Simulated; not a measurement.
# HfH3: the cost of one run

Method: DFT PBE, scalar-relativistic, plane waves, PAW.

## (1) Starting point

It takes space group Pm-3m (No. 221, cubic). Conventional cell: a = 3.085 Å, b = 3.085 Å, c = 3.085 Å, α = 90.00°, β = 90.00°, γ = 90.00°. Around Hf (site symmetry m-3m) lie 12 H at 2.18 Å. H (site symmetry 4/mmm) is surrounded by 4 Hf at 2.18 Å and 8 H at 2.18 Å.

As a file:

```
CELL_PARAMETERS angstrom
3.08455 0.00000 0.00000
0.00000 3.08455 0.00000
0.00000 0.00000 3.08455
ATOMIC_POSITIONS crystal
Hf 0.00000 0.00000 0.00000
H 0.00000 0.50000 0.50000
H 0.50000 0.00000 0.50000
H 0.50000 0.50000 0.00000
```

The structure comes from the Materials Project (structure only).

## (2) One atom moved

Against the listed cell: atom 3 (H) moved by 0.23 Å.

File input.yaml:

```yaml
crystal:
  lattice:
    - [3.084554, 0.0, 0.0]
    - [0.0, 3.084554, 0.0]
    - [0.0, 0.0, 3.084554]
  atoms:
    - { symbol: Hf, position: [0.0, 0.0, 0.0] }
    - { symbol: H, position: [0.0, 0.5, 0.5] }
    - { symbol: H, position: [0.5, 0.072944095, 0.5] }
    - { symbol: H, position: [0.5, 0.5, 0.0] }
basis:
  ecutwfc: 420
kpoints:
  mp_grid: { grid: [12, 12, 12] }
hamiltonian:
  xc: pbe
scf:
  occupations: { method: gaussian, width: 0.1 }
output:
  forces: true
  stress: true
  eigenvalues: true
```

Q: Estimate wall time and peak memory on 1 thread of an x86-64 CPU, shared host.

About 6.1 s, with a peak of 0.46 GiB.
